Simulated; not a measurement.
# SiBH5SO: geometry optimisation

Aim: relax SiBH5SO at this level.

Program: an electronic-structure code. Level of theory: RKS B3LYP-D4/def2-SVPD. These are calculated values, not measurements.

## Step 1: The system as given

9 atoms, charge 0, spin multiplicity 1.

Atoms are counted from 1 here; the program's logs count them from 0.

Bond lengths: B1–S2 1.787 Å, B1–H5 1.209 Å, B1–H6 1.215 Å, S2–Si3 2.195 Å, Si3–O4 1.685 Å, Si3–H7 1.501 Å, Si3–H8 1.493 Å, O4–H9 0.971 Å. Angles: S2–B1–H5 117.6°, S2–B1–H6 120.7°, H5–B1–H6 121.6°, B1–S2–Si3 95.8°, S2–Si3–O4 110.5°, S2–Si3–H7 107.4°, S2–Si3–H8 109.4°, O4–Si3–H7 111.9°, O4–Si3–H8 105.2°, H7–Si3–H8 112.5°, Si3–O4–H9 117.8°.

Coordinates:

| atom | x (Å) | y (Å) | z (Å) |
| --- | --- | --- | --- |
| B1 | -0.9416 | 1.7688 | 0.3172 |
| S2 | -0.7876 | 0.6152 | -1.0395 |
| Si3 | 0.3928 | -0.8709 | 0.0635 |
| O4 | 0.7689 | -2.1793 | -0.9289 |
| H5 | -1.5697 | 2.7834 | 0.1224 |
| H6 | -0.4344 | 1.5309 | 1.3949 |
| H7 | 1.6257 | -0.1809 | 0.5692 |
| H8 | -0.4353 | -1.4410 | 1.1677 |
| H9 | 1.3813 | -2.0261 | -1.6666 |

## Step 2: Relaxation

File input.yaml:

```yaml
crystal:
  periodic: [false, false, false]
  atoms:
    - { symbol: B, position_ang: [-0.941561, 1.768778, 0.317229] }
    - { symbol: S, position_ang: [-0.787645, 0.61522, -1.039505] }
    - { symbol: Si, position_ang: [0.392833, -0.870932, 0.063458] }
    - { symbol: O, position_ang: [0.768854, -2.179323, -0.928855] }
    - { symbol: H, position_ang: [-1.569722, 2.783389, 0.122408] }
    - { symbol: H, position_ang: [-0.4344, 1.530857, 1.394862] }
    - { symbol: H, position_ang: [1.625701, -0.180889, 0.569249] }
    - { symbol: H, position_ang: [-0.435327, -1.441036, 1.167743] }
    - { symbol: H, position_ang: [1.381266, -2.026064, -1.666588] }
basis:
  gaussian: { orbitals: def2-SVPD }
hamiltonian:
  xc: { name: B3LYP }
  dispersion: d4
output:
  forces: true
relax:
  f_tol: 0.003
  max_steps: 120
```

Run with:

```bash
$ dft run input.yaml --threads 1 --pin off --max-ram 2560MiB --backend cpu --events-out ev --progress --plain --runs-dir out
```

The program printed:

```text
Warning: RAYON_NUM_THREADS=1 ignored (pool sized by the plan → 1); use --threads N
The last accepted step is kept in <dir> (removed where the run ends without a failure and the disk answers)
Engine: dft, aarch64-unknown-linux-gnu
Functional definition: B3LYP
  parameter a0 = 0.2
  parameter ax = 0.72
  parameter ac = 0.81
  exchange = (1 - a0 - ax)*slater_x + ax*b88_x + a0*exact_x
  correlation = (1 - ac)*vwn_rpa_c + ac*lyp_c
1176 factors; their error is unknown
mean field evaluation 1: about -21507.5746 eV, gradient 5.4e1 eV
mean field evaluation 2: about -21493.2939 eV, gradient 1.0e2 eV
mean field evaluation 4: about -21513.1860 eV, gradient 4.5e0 eV
mean field evaluation 8: about -21513.3722 eV, gradient 1.4e-1 eV
mean field -21513.37220003 eV, -790.6018460635 hartree, gradient 7.0e-5 eV, S^2 0.000000; 0 other end points of the search recorded, 0 dependent functions left out
the calculation of the forces begins
reference -21513.37249193 eV, -790.6018567910 hartree; 24, 24 occupied and 110, 110 virtual orbitals, 1176 factors
relax step   1: F+E_penalty+E_count = -21513.68991727 eV  Δ(F+E_penalty+E_count) = +0.000e0 eV  max|allowed force component| = 4.090e-1 eV/Å  Δτ_max = 0.0000 Å  (28 SCF iters, accepted)
these checks for a lower state are left out or cut short: starts, cluster_reference, orbital_swaps, neighbouring_geometries, increment
1176 factors; their error is unknown
mean field evaluation 16: about -21513.2499 eV, gradient 3.9e0 eV
mean field -21513.38474460 eV, -790.6023070683 hartree, gradient 5.3e-6 eV, S^2 0.000000; 0 other end points of the search recorded, 0 dependent functions left out
the calculation of the forces begins
reference -21513.38503729 eV, -790.6023178245 hartree; 24, 24 occupied and 110, 110 virtual orbitals, 1176 factors
relax step   2: F+E_penalty+E_count = -21513.70152712 eV  Δ(F+E_penalty+E_count) = -1.161e-2 eV  max|allowed force component| = 2.508e-1 eV/Å  Δτ_max = 0.0495 Å  (33 SCF iters, accepted)
these checks for a lower state are left out or cut short: starts, cluster_reference, orbital_swaps, neighbouring_geometries, increment
1176 factors; their error is unknown
mean field -21513.38622649 eV, -790.6023615265 hartree, gradient 5.0e-6 eV, S^2 0.000000; 0 other end points of the search recorded, 0 dependent functions left out
the calculation of the forces begins
reference -21513.38651933 eV, -790.6023722881 hartree; 24, 24 occupied and 110, 110 virtual orbitals, 1176 factors
relax step   3: F+E_penalty+E_count = -21513.70333818 eV  Δ(F+E_penalty+E_count) = -1.811e-3 eV  max|allowed force component| = 8.989e-2 eV/Å  Δτ_max = 0.0133 Å  (34 SCF iters, accepted)
these checks for a lower state are left out or cut short: starts, cluster_reference, orbital_swaps, neighbouring_geometries, increment
1176 factors; their error is unknown
mean field evaluation 32: about -21513.3868 eV, gradient 1.2e-1 eV
mean field -21513.38682143 eV, -790.6023833902 hartree, gradient 2.7e-5 eV, S^2 0.000000; 0 other end points of the search recorded, 0 dependent functions left out
the calculation of the forces begins
reference -21513.38711450 eV, -790.6023941604 hartree; 24, 24 occupied and 110, 110 virtual orbitals, 1176 factors
relax step   4: F+E_penalty+E_count = -21513.70380449 eV  Δ(F+E_penalty+E_count) = -4.663e-4 eV  max|allowed force component| = 1.605e-1 eV/Å  Δτ_max = 0.0157 Å  (32 SCF iters, accepted)
these checks for a lower state are left out or cut short: starts, cluster_reference, orbital_swaps, neighbouring_geometries, increment
1176 factors; their error is unknown
mean field -21513.38744086 eV, -790.6024061537 hartree, gradient 2.6e-5 eV, S^2 0.000000; 0 other end points of the search recorded, 0 dependent functions left out
the calculation of the forces begins
reference -21513.38773403 eV, -790.6024169277 hartree; 24, 24 occupied and 110, 110 virtual orbitals, 1176 factors
relax step   5: F+E_penalty+E_count = -21513.70436354 eV  Δ(F+E_penalty+E_count) = -5.590e-4 eV  max|allowed force component| = 3.827e-2 eV/Å  Δτ_max = 0.0103 Å  (33 SCF iters, accepted)
these checks for a lower state are left out or cut short: starts, cluster_reference, orbital_swaps, neighbouring_geometries, increment
1176 factors; their error is unknown
mean field -21513.38774610 eV, -790.6024173710 hartree, gradient 2.6e-5 eV, S^2 0.000000; 0 other end points of the search recorded, 0 dependent functions left out
the calculation of the forces begins
reference -21513.38803919 eV, -790.6024281422 hartree; 24, 24 occupied and 110, 110 virtual orbitals, 1176 factors
relax step   6: F+E_penalty+E_count = -21513.70459271 eV  Δ(F+E_penalty+E_count) = -2.292e-4 eV  max|allowed force component| = 8.831e-3 eV/Å  Δτ_max = 0.0069 Å  (32 SCF iters, accepted)
these checks for a lower state are left out or cut short: starts, cluster_reference, orbital_swaps, neighbouring_geometries, increment
1176 factors; their error is unknown
mean field -21513.38783400 eV, -790.6024206014 hartree, gradient 2.6e-5 eV, S^2 0.000000; 0 other end points of the search recorded, 0 dependent functions left out
the calculation of the forces begins
reference -21513.38812719 eV, -790.6024313759 hartree; 24, 24 occupied and 110, 110 virtual orbitals, 1176 factors
relax step   7: F+E_penalty+E_count = -21513.70467589 eV  Δ(F+E_penalty+E_count) = -8.318e-5 eV  max|allowed force component| = 9.827e-3 eV/Å  Δτ_max = 0.0109 Å  (32 SCF iters, accepted)
these checks for a lower state are left out or cut short: starts, cluster_reference, orbital_swaps, neighbouring_geometries, increment
1176 factors; their error is unknown
mean field evaluation 64: about -21513.3879 eV, gradient 2.6e-5 eV
mean field -21513.38792925 eV, -790.6024241017 hartree, gradient 2.6e-5 eV, S^2 0.000000; 0 other end points of the search recorded, 0 dependent functions left out
the calculation of the forces begins
reference -21513.38822260 eV, -790.6024348822 hartree; 24, 24 occupied and 110, 110 virtual orbitals, 1176 factors
relax step   8: F+E_penalty+E_count = -21513.70473476 eV  Δ(F+E_penalty+E_count) = -5.887e-5 eV  max|allowed force component| = 8.647e-3 eV/Å  Δτ_max = 0.0097 Å  (33 SCF iters, accepted)
these checks for a lower state are left out or cut short: starts, cluster_reference, orbital_swaps, neighbouring_geometries, increment
1176 factors; their error is unknown
mean field -21513.38802314 eV, -790.6024275522 hartree, gradient 2.6e-5 eV, S^2 0.000000; 0 other end points of the search recorded, 0 dependent functions left out
the calculation of the forces begins
reference -21513.38831675 eV, -790.6024383421 hartree; 24, 24 occupied and 110, 110 virtual orbitals, 1176 factors
relax step   9: F+E_penalty+E_count = -21513.70475673 eV  Δ(F+E_penalty+E_count) = -2.197e-5 eV  max|allowed force component| = 7.406e-3 eV/Å  Δτ_max = 0.0135 Å  (31 SCF iters, accepted)
these checks for a lower state are left out or cut short: starts, cluster_reference, orbital_swaps, neighbouring_geometries, increment
1176 factors; their error is unknown
mean field -21513.38805801 eV, -790.6024288337 hartree, gradient 8.4e-6 eV, S^2 0.000000; 0 other end points of the search recorded, 0 dependent functions left out
the calculation of the forces begins
reference -21513.38835163 eV, -790.6024396241 hartree; 24, 24 occupied and 110, 110 virtual orbitals, 1176 factors
relax step  10: F+E_penalty+E_count = -21513.70476491 eV  Δ(F+E_penalty+E_count) = -8.182e-6 eV  max|allowed force component| = 6.079e-3 eV/Å  Δτ_max = 0.0015 Å  (25 SCF iters, accepted)
these checks for a lower state are left out or cut short: starts, cluster_reference, orbital_swaps, neighbouring_geometries, increment
1176 factors; their error is unknown
mean field -21513.38806798 eV, -790.6024292001 hartree, gradient 1.8e-5 eV, S^2 0.000000; 0 other end points of the search recorded, 0 dependent functions left out
the calculation of the forces begins
reference -21513.38836162 eV, -790.6024399910 hartree; 24, 24 occupied and 110, 110 virtual orbitals, 1176 factors
relax step  11: F+E_penalty+E_count = -21513.70476907 eV  Δ(F+E_penalty+E_count) = -4.162e-6 eV  max|allowed force component| = 3.980e-3 eV/Å  Δτ_max = 0.0015 Å  (25 SCF iters, accepted)
these checks for a lower state are left out or cut short: starts, cluster_reference, orbital_swaps, neighbouring_geometries, increment
1176 factors; their error is unknown
mean field -21513.38806895 eV, -790.6024292358 hartree, gradient 9.6e-6 eV, S^2 0.000000; 0 other end points of the search recorded, 0 dependent functions left out
the calculation of the forces begins
reference -21513.38836259 eV, -790.6024400267 hartree; 24, 24 occupied and 110, 110 virtual orbitals, 1176 factors
relax step  12: F+E_penalty+E_count = -21513.70476921 eV  Δ(F+E_penalty+E_count) = -1.427e-7 eV  max|allowed force component| = 3.961e-3 eV/Å  Δτ_max = 0.0001 Å  (21 SCF iters, accepted)
these checks for a lower state are left out or cut short: starts, cluster_reference, orbital_swaps, neighbouring_geometries, increment
1176 factors; their error is unknown
mean field -21513.38809294 eV, -790.6024301173 hartree, gradient 2.6e-5 eV, S^2 0.000000; 0 other end points of the search recorded, 0 dependent functions left out
the calculation of the forces begins
reference -21513.38838664 eV, -790.6024409105 hartree; 24, 24 occupied and 110, 110 virtual orbitals, 1176 factors
relax step  13: F+E_penalty+E_count = -21513.70477123 eV  Δ(F+E_penalty+E_count) = -2.019e-6 eV  max|allowed force component| = 4.634e-3 eV/Å  Δτ_max = 0.0047 Å  (33 SCF iters, accepted)
these checks for a lower state are left out or cut short: starts, cluster_reference, orbital_swaps, neighbouring_geometries, increment
1176 factors; their error is unknown
mean field evaluation 96: about -21513.2708 eV, gradient 7.0e-4 eV
mean field -21513.38811441 eV, -790.6024309063 hartree, gradient 2.6e-5 eV, S^2 0.000000; 0 other end points of the search recorded, 0 dependent functions left out
the calculation of the forces begins
reference -21513.38840820 eV, -790.6024417030 hartree; 24, 24 occupied and 110, 110 virtual orbitals, 1176 factors
relax step  14: F+E_penalty+E_count = -21513.70476392 eV  Δ(F+E_penalty+E_count) = +7.314e-6 eV  max|allowed force component| = 8.727e-3 eV/Å  Δτ_max = 0.0079 Å  (33 SCF iters, rejected (line search))
these checks for a lower state are left out or cut short: starts, cluster_reference, orbital_swaps, neighbouring_geometries, increment
1176 factors; their error is unknown
mean field -21513.38809805 eV, -790.6024303053 hartree, gradient 7.5e-6 eV, S^2 0.000000; 0 other end points of the search recorded, 0 dependent functions left out
the calculation of the forces begins
reference -21513.38839178 eV, -790.6024410995 hartree; 24, 24 occupied and 110, 110 virtual orbitals, 1176 factors
relax step  15: F+E_penalty+E_count = -21513.70477500 eV  Δ(F+E_penalty+E_count) = -3.763e-6 eV  max|allowed force component| = 1.336e-3 eV/Å  Δτ_max = 0.0021 Å  (26 SCF iters, accepted)
1176 factors; their error is unknown
mean field -21513.38809805 eV, -790.6024303053 hartree, gradient 7.6e-6 eV, S^2 0.000000; 1 other end points of the search recorded, 0 dependent functions left out
the calculation of the forces begins
reference -21513.38839178 eV, -790.6024410995 hartree; 24, 24 occupied and 110, 110 virtual orbitals, 1176 factors
Total energy: -21513.70506872 eV, -790.6140787625 hartree
Atom 0 at    -0.941666     1.797425     0.315197 Å, force     0.000307     0.000768     0.000237 eV/Å
Atom 1 at    -0.798893     0.583174    -0.988766 Å, force     0.000228    -0.000300    -0.000119 eV/Å
Atom 2 at     0.396104    -0.903683     0.084152 Å, force     0.000933     0.000838    -0.001050 eV/Å
Atom 3 at     0.787989    -2.157348    -0.948247 Å, force    -0.000974    -0.000285     0.001336 eV/Å
Atom 4 at    -1.571591     2.789185     0.078365 Å, force    -0.000462     0.000289     0.000144 eV/Å
Atom 5 at    -0.427705     1.617610     1.387269 Å, force     0.000091    -0.000437    -0.000176 eV/Å
Atom 6 at     1.605792    -0.218876     0.610732 Å, force    -0.000541     0.000166    -0.000068 eV/Å
Atom 7 at    -0.413166    -1.511436     1.164191 Å, force    -0.000568    -0.000903     0.000868 eV/Å
Atom 8 at     1.363134    -1.996050    -1.702892 Å, force     0.000987    -0.000136    -0.001171 eV/Å
Dipole moment:     0.280133    -0.002713    -0.030242 e Å
```

It took 1.8 min on 1 thread of Arm Neoverse V2, shared host; peak memory 0.3 GiB.

Step by step:

| step | energy from step 1 (eV) | largest force component (eV/Å) |
| --- | --- | --- |
| 1 | 0.0000 | 0.4090 |
| 2 | -0.0116 | 0.2508 |
| 3 | -0.0134 | 0.0899 |
| 4 | -0.0139 | 0.1605 |
| 5 | -0.0144 | 0.0383 |
| 6 | -0.0147 | 0.0088 |
| 7 | -0.0148 | 0.0098 |
| 8 | -0.0148 | 0.0086 |
| 9 | -0.0148 | 0.0074 |
| 10 | -0.0148 | 0.0061 |
| 11 | -0.0149 | 0.0040 |
| 12 | -0.0149 | 0.0040 |
| 13 | -0.0149 | 0.0046 |
| 14 | -0.0148 | 0.0087 |
| 15 | -0.0149 | 0.0013 |

Bonds that changed most:

| bond | before (Å) | after (Å) | change (Å) |
| --- | --- | --- | --- |
| Si3–H7 | 1.501 | 1.486 | -0.014 |
| Si3–O4 | 1.685 | 1.671 | -0.014 |
| Si3–H8 | 1.493 | 1.480 | -0.013 |
| B1–H6 | 1.215 | 1.202 | -0.012 |
| B1–H5 | 1.209 | 1.199 | -0.011 |
| O4–H9 | 0.971 | 0.962 | -0.009 |
| S2–Si3 | 2.195 | 2.189 | -0.007 |
| B1–S2 | 1.787 | 1.787 | -0.000 |

## Step 3: What came out

| quantity | value |
| --- | --- |
| energy gained | 0.0149 eV |
| root mean square move | 0.056 Å |
| dipole moment | 1.35 D |

**Reading.** Bond lengths: B1–S2 1.787 Å, B1–H5 1.199 Å, B1–H6 1.202 Å, S2–Si3 2.189 Å, Si3–O4 1.671 Å, Si3–H7 1.486 Å, Si3–H8 1.480 Å, O4–H9 0.962 Å. Angles: S2–B1–H5 117.4°, S2–B1–H6 121.0°, H5–B1–H6 121.6°, B1–S2–Si3 98.5°, S2–Si3–O4 109.6°, S2–Si3–H7 107.8°, S2–Si3–H8 109.8°, O4–Si3–H7 111.9°, O4–Si3–H8 105.7°, H7–Si3–H8 112.1°, Si3–O4–H9 119.9°. No frequencies were computed here.
